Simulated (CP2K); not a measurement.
# CH7NOSi (SMILES OCN[SiH3]): revPBE-D3(BJ)/TZV2P-MOLOPT-PBE-GTH (core potential)

Aim: the energy change on altering one bond length of CH7NOSi at revPBE-D3(BJ)/TZV2P-MOLOPT-PBE-GTH (core potential), from 2 runs. 

Program for the calculation: CP2K 2026.2.

## Step 1: Starting point

CH7NOSi has 11 atoms, charge 0, and is taken as a singlet. As SMILES, `OCN[SiH3]`. The coordinates come from a PBE0-D4/def2-TZVP relaxation. This is one conformer, not always the lowest.

Bond lengths: O1–C2 1.405 Å, C2–N3 1.432 Å, N3–Si4 1.720 Å, O1–H5 0.962 Å, C2–H6 1.095 Å, C2–H7 1.100 Å, N3–H8 1.009 Å, Si4–H9 1.487 Å, Si4–H10 1.492 Å, Si4–H11 1.485 Å. Some angles: O1–C2–N3 112.6°, C2–N3–Si4 124.6°, O1–C2–H6 104.7°, O1–C2–H7 111.2°, N3–C2–H6 112.6°, N3–C2–H7 107.8°, C2–O1–H5 107.2°, C2–N3–H8 113.6°, Si4–N3–H8 119.4°, N3–Si4–H9 108.0°.

## Step 2: The energy at revPBE-D3(BJ)/TZV2P-MOLOPT-PBE-GTH (core potential)

Input file calc.inp:

```
&GLOBAL
  PROJECT_NAME calc
  RUN_TYPE ENERGY
  PRINT_LEVEL MEDIUM
&END GLOBAL

&FORCE_EVAL
  METHOD QS
  &DFT
    BASIS_SET_FILE_NAME BASIS_MOLOPT_UZH
    POTENTIAL_FILE_NAME POTENTIAL_UZH
    CHARGE 0
    MULTIPLICITY 1
    &QS
      METHOD GPW
      EPS_DEFAULT 1.0E-10
    &END QS
    &MGRID
      CUTOFF 400
      REL_CUTOFF 50
      NGRIDS 4
    &END MGRID
    &POISSON
      PERIODIC NONE
      POISSON_SOLVER MULTIPOLE
    &END POISSON
    &SCF
      SCF_GUESS ATOMIC
      EPS_SCF 1.0E-06
      MAX_SCF 30
      &OT ON
        MINIMIZER DIIS
        PRECONDITIONER FULL_SINGLE_INVERSE
      &END OT
      &OUTER_SCF
        EPS_SCF 1.0E-06
        MAX_SCF 5
      &END OUTER_SCF
    &END SCF
    &XC
      &XC_FUNCTIONAL
        &PBE
          PARAMETRIZATION REVPBE
        &END PBE
      &END XC_FUNCTIONAL
      &VDW_POTENTIAL
        POTENTIAL_TYPE PAIR_POTENTIAL
        &PAIR_POTENTIAL
          TYPE DFTD3(BJ)
          PARAMETER_FILE_NAME dftd3.dat
          REFERENCE_FUNCTIONAL revPBE
          R_CUTOFF 15
        &END PAIR_POTENTIAL
      &END VDW_POTENTIAL
    &END XC
    &PRINT
      &MOMENTS
        PERIODIC F
        REFERENCE COM
        MAX_MOMENT 1
      &END MOMENTS
      &MO_CUBES
        NLUMO 1
        NHOMO -1
        WRITE_CUBE F
      &END MO_CUBES
      &HIRSHFELD OFF
      &END HIRSHFELD
    &END PRINT
  &END DFT
  &SUBSYS
    &CELL
      ABC [angstrom] 10.9 11.5 10.4
      PERIODIC NONE
    &END CELL
    &COORD
      O      4.240150     8.020050     4.371400
      C      5.438350     7.409350     4.779200
      N      5.469650     6.007250     4.487600
      Si     5.920650     4.785650     5.611000
      H      3.517450     7.502650     4.740500
      H      6.225050     7.964650     4.258500
      H      5.598950     7.532150     5.860200
      H      5.481350     5.801050     3.500100
      H      5.235450     5.071050     6.899900
      H      7.382550     4.696050     5.897900
      H      5.485250     3.479950     5.052500
    &END COORD
    &KIND O
      BASIS_SET TZV2P-MOLOPT-PBE-GTH-q6
      POTENTIAL GTH-PBE-q6
    &END KIND
    &KIND C
      BASIS_SET TZV2P-MOLOPT-PBE-GTH-q4
      POTENTIAL GTH-PBE-q4
    &END KIND
    &KIND N
      BASIS_SET TZV2P-MOLOPT-PBE-GTH-q5
      POTENTIAL GTH-PBE-q5
    &END KIND
    &KIND Si
      BASIS_SET TZV2P-MOLOPT-PBE-GTH-q4
      POTENTIAL GTH-PBE-q4
    &END KIND
    &KIND H
      BASIS_SET TZV2P-MOLOPT-PBE-GTH-q1
      POTENTIAL GTH-PBE-q1
    &END KIND
  &END SUBSYS
&END FORCE_EVAL
```

Command:

```bash
OMP_NUM_THREADS=1 cp2k.psmp -i calc.inp -o calc.out
```

Standard output:

```text
CP2K| version string:                                       CP2K version 2026.2
[...]
 GLOBAL| Method name                                                        CP2K
[...]
 GLOBAL| Run type                                                         ENERGY
[...]
 DFT| Spin restricted Kohn-Sham (RKS) calculation                            RKS
 DFT| Multiplicity                                                             1
[...]
 DFT| Charge                                                                   0
[...]
 FUNCTIONAL| PBE:
[...]
 QS| Method:                                                                 GPW
[...]
 QS| Density cutoff [a.u.]:                                                200.0
[...]
 QS| Relative density cutoff [a.u.]:                                        25.0
[...]
                             - Atoms:                                         11
[...]
                             - Spherical basis functions:                    214
[...]
 Number of electrons:                                                         26
[...]
     1 OT DIIS     0.80E-01    1.8     0.10728919       -37.8098427476 -3.78E+01
[...]
    25 OT DIIS     0.80E-01    1.8     0.00000076       -39.8196069094 -4.25E-10
  *** SCF run converged in    25 steps ***
[...]
  Overlap energy of the core charge distribution:               0.00000070525525
  Self energy of the core charge distribution:                -99.82341472557522
  Core Hamiltonian energy:                                     29.31864701590750
  Hartree energy:                                              42.33512638323514
  Exchange-correlation energy:                                -11.63121499038914
  Dispersion energy:                                           -0.01875129786502
  Total energy:                                               -39.81960690943149
[...]
                     Mulliken Population Analysis
 #  Atom  Element  Kind  Atomic population                           Net charge
       1     O        1          6.365681                             -0.365681
       2     C        2          3.334091                              0.665909
       3     N        3          5.447513                             -0.447513
       4     Si       4          3.555262                              0.444738
       5     H        5          0.935386                              0.064614
       6     H        5          1.015802                             -0.015802
       7     H        5          1.065598                             -0.065598
       8     H        5          0.987720                              0.012280
       9     H        5          1.100579                             -0.100579
      10     H        5          1.099791                             -0.099791
      11     H        5          1.092576                             -0.092576
 # Total charge                             26.000000                 -0.000000
[...]
 HOMO - LUMO gap [eV] :    5.401040
 ENERGY| Total FORCE_EVAL ( QS ) energy [hartree]            -39.819606909431485
[...]
```

Wall time 50 s (1 thread of Arm Neoverse V1, shared host); peak memory 0.97 GiB.

## Step 3: The distorted shape

Input file qs.inp:

```
&GLOBAL
   PROJECT qs
   RUN_TYPE ENERGY
   PRINT_LEVEL MEDIUM
&END
&FORCE_EVAL
   METHOD Quickstep
   &DFT
      BASIS_SET_FILE_NAME BASIS_MOLOPT_UZH
      POTENTIAL_FILE_NAME POTENTIAL_UZH
      CHARGE 0
      MULTIPLICITY 1
      &QS
         METHOD GPW
         EPS_DEFAULT 1.0E-10
      &END
      &MGRID
         CUTOFF 400
         REL_CUTOFF 50
         NGRIDS 4
      &END
      &POISSON
         PERIODIC NONE
         POISSON_SOLVER MULTIPOLE
      &END
      &SCF
         SCF_GUESS ATOMIC
         EPS_SCF 1.0E-06
         MAX_SCF 150
         ADDED_MOS 3
         &DIAGONALIZATION
            ALGORITHM STANDARD
         &END
         &MIXING
            METHOD BROYDEN_MIXING
            ALPHA 0.3
            NBUFFER 8
         &END
      &END
      &XC
         &XC_FUNCTIONAL
            &PBE
               PARAMETRIZATION REVPBE
            &END
         &END
         &VDW_POTENTIAL
            POTENTIAL_TYPE PAIR_POTENTIAL
            &PAIR_POTENTIAL
               TYPE DFTD3(BJ)
               PARAMETER_FILE_NAME dftd3.dat
               REFERENCE_FUNCTIONAL revPBE
               R_CUTOFF 15
            &END
         &END
      &END
      &PRINT
         &MOMENTS
            PERIODIC F
            REFERENCE COM
            MAX_MOMENT 1
         &END
         &MO ON
            ENERGIES T
            OCCUPATION_NUMBERS T
            NDIGITS 6
            &EACH
               QS_SCF 0
            &END
            ADD_LAST NUMERIC
         &END
         &HIRSHFELD OFF
         &END
      &END
   &END
   &SUBSYS
      &CELL
         ABC [angstrom] 10.9 11.5 10.9
         PERIODIC NONE
      &END
      &COORD
         UNIT bohr
         O     -2.2938441     3.6124005    -0.3300407
         C     -0.0295742     2.4583447     0.4405896
         N      0.0295742    -0.1912403    -0.1104545
         Si     0.8818407    -2.4997297     2.0124638
         H     -3.6595491     2.6346562     0.3674572
         H      1.4570733     3.5077096    -0.5433907
         H      0.2739158     2.6904031     2.4833836
         H      0.0627389    -0.7757326    -2.9096113
         H     -0.4129996    -1.9604019     4.4481318
         H      3.6444313    -2.6690492     2.5546263
         H      0.0590539    -4.9671451     0.9570518
      &END
      &TOPOLOGY
         &CENTER_COORDINATES
         &END
      &END
      &KIND O
         BASIS_SET TZV2P-MOLOPT-PBE-GTH-q6
         POTENTIAL GTH-PBE-q6
      &END
      &KIND C
         BASIS_SET TZV2P-MOLOPT-PBE-GTH-q4
         POTENTIAL GTH-PBE-q4
      &END
      &KIND N
         BASIS_SET TZV2P-MOLOPT-PBE-GTH-q5
         POTENTIAL GTH-PBE-q5
      &END
      &KIND Si
         BASIS_SET TZV2P-MOLOPT-PBE-GTH-q4
         POTENTIAL GTH-PBE-q4
      &END
      &KIND H
         BASIS_SET TZV2P-MOLOPT-PBE-GTH-q1
         POTENTIAL GTH-PBE-q1
      &END
   &END
&END
```

Command:

```bash
OMP_NUM_THREADS=1 cp2k.psmp qs.inp > qs.out
```

Standard output, shortened:

```text
CP2K| version string:                                       CP2K version 2026.2
[...]
 GLOBAL| Method name                                                        CP2K
[...]
 GLOBAL| Run type                                                         ENERGY
[...]
 DFT| Spin restricted Kohn-Sham (RKS) calculation                            RKS
 DFT| Multiplicity                                                             1
[...]
 DFT| Charge                                                                   0
[...]
 FUNCTIONAL| PBE:
[...]
 QS| Method:                                                                 GPW
[...]
 QS| Density cutoff [a.u.]:                                                200.0
[...]
 QS| Relative density cutoff [a.u.]:                                        25.0
[...]
                             - Atoms:                                         11
[...]
                             - Spherical basis functions:                    214
[...]
 Number of electrons:                                                         26
[...]
     1 NoMix/Diag. 0.30E+00    1.9     0.87048817       -39.3038790579 -3.93E+01
[...]
    23 Broy./Diag. 0.30E+00    2.5     0.00000085       -39.7439387525  7.27E-07
  *** SCF run converged in    23 steps ***
[...]
  Overlap energy of the core charge distribution:               0.00000059706357
  Self energy of the core charge distribution:                -99.82341472557522
  Core Hamiltonian energy:                                     28.93956329118820
  Hartree energy:                                              42.64695129068507
  Exchange-correlation energy:                                -11.48702564203781
  Dispersion energy:                                           -0.02001356386922
  Total energy:                                               -39.74393875254542
[...]
                     Mulliken Population Analysis
 #  Atom  Element  Kind  Atomic population                           Net charge
       1     O        1          6.355556                             -0.355556
       2     C        2          3.287907                              0.712093
       3     N        3          5.683045                             -0.683045
[...]
 ENERGY| Total FORCE_EVAL ( QS ) energy [hartree]            -39.743938752545418
[...]
```

Run time: 57 s. Hardware: 1 thread of Arm Neoverse V1, shared host; peak memory 1.9 GiB.

## Step 4: What came out

At revPBE-D3(BJ)/TZV2P-MOLOPT-PBE-GTH (core potential):

| quantity | value |
| --- | --- |
| first shape: total energy | -39.81961 Eh |
| first shape: dipole moment | 0.78 D |
| first shape: HOMO energy | -5.82 eV |
| first shape: LUMO energy | -0.42 eV |
| first shape: HOMO–LUMO gap | 5.40 eV |
| first shape: dispersion energy | -49.23 kJ/mol |
| distorted shape: total energy | -39.74394 Eh |
| distorted shape: dipole moment | 0.63 D |
| distorted shape: HOMO energy | -5.71 eV |
| distorted shape: LUMO energy | -2.46 eV |
| distorted shape: HOMO–LUMO gap | 3.24 eV |
| distorted shape: dispersion energy | -52.55 kJ/mol |
| energy change with the N3–H8 bond stretched from 1.009 to 1.513 Å | 2.059 eV |

**Reading.** One bond (distorted shape) is far stretched, which a spin-restricted single reference describes badly; a broken-symmetry solution may lie lower. With the N3–H8 bond stretched from 1.009 to 1.513 Å the energy rises by 2.06 eV (199 kJ/mol). The first shape isn't relaxed at this level, so the change isn't measured from a minimum. A restricted reference can't describe the breaking bond well at this length.
